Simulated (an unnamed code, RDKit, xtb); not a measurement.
**Isomers of C4H8N2Si2, a sample narrowed down**

Which of a sample of isomers of C4H8N2Si2 is the most stable in the gas at 298.15 K, and what are its properties? The sample is small against all isomers, and the most stable one of this formula need not be in it.

Plan: many cheap relaxations first (GFN2-xTB), then density-functional screening, relaxation at r2SCAN-D4/def2-SVP, vibrations (at GFN2-xTB) and a final energy. The numbers are computed, not measured.

1 further run of the same task is left out (set aside as unsound or not needed).

## Step 1: Candidates

Isomers were taken from a list of plausible structures; this is a sample, not all of them. That gives 14 candidates.

```
label                             SMILES     spin
 c072  C=N[C@H]1[SiH2][C@@H](C#N)[SiH2]1  singlet
 c086            C=C1C[SiH2]N[Si@@H]1C#N  singlet
 c176       N#C[C@H]1C=C1N([SiH3])[SiH3]  singlet
 c226             C#C[SiH2][Si@H](C#N)NC  singlet
 c354   C=N[C@H]1[SiH2][C@H](C#N)[SiH2]1  singlet
 c386               CN[SiH2]C#C[SiH2]C#N  singlet
 c443           C[SiH2]C([SiH3])(C#N)C#N  singlet
 c505             N#C[Si@H](N)C#CC[SiH3]  singlet
 c571            CC1=C[SiH2]N[Si@@H]1C#N  singlet
 c731             C#CCN[Si@H]([SiH3])C#N  singlet
 c781             C[Si](C#N)(C#N)C[SiH3]  singlet
 c828            C#C[Si@]([SiH3])(C#N)NC  singlet
 c895        C=C[C@@H]1[SiH2]N[Si@H]1C#N  singlet
 c960           N#C[SiH2]N([SiH3])C1C=C1  singlet
```

Candidates are built by distance geometry, with a force field where one applies, in up to four conformers (letters a to d).

**Question.** With final energies at CCSD(T)/def2-SVP + MP2/def2-TZVPP - MP2/def2-SVP, which structure will this search put lowest in free energy, and by what margin?

| quantity | value |
| --- | --- |
| lowest structure found | CC1=C[SiH2]N[Si@@H]1C#N, singlet |
| next finalist | C=C1C[SiH2]N[Si@@H]1C#N, singlet, 4.7 kcal/mol higher in G |
| share at equilibrium, among the finalists | 100.0 % |

The search ends on `CC1=C[SiH2]N[Si@@H]1C#N`. The margin of 4.7 kcal/mol over the next finalist is beyond the usual error of the last level; it says nothing of structures that weren't ranked. GFN2-xTB, HF/STO-3G, r2SCAN-D4/def2-SVP, r2SCAN-D4/def2-SVP, relaxed, HF/def2-SVP and MP2/def2-SVP already put its bonding pattern lowest among the structures in one piece. The search is not exhaustive (a finite list of starts, one conformer a finalist), so a lower isomer can't be ruled out. Only 14 drawn patterns were tried, so whole families of isomers are missing, and the result ranks this sample alone.
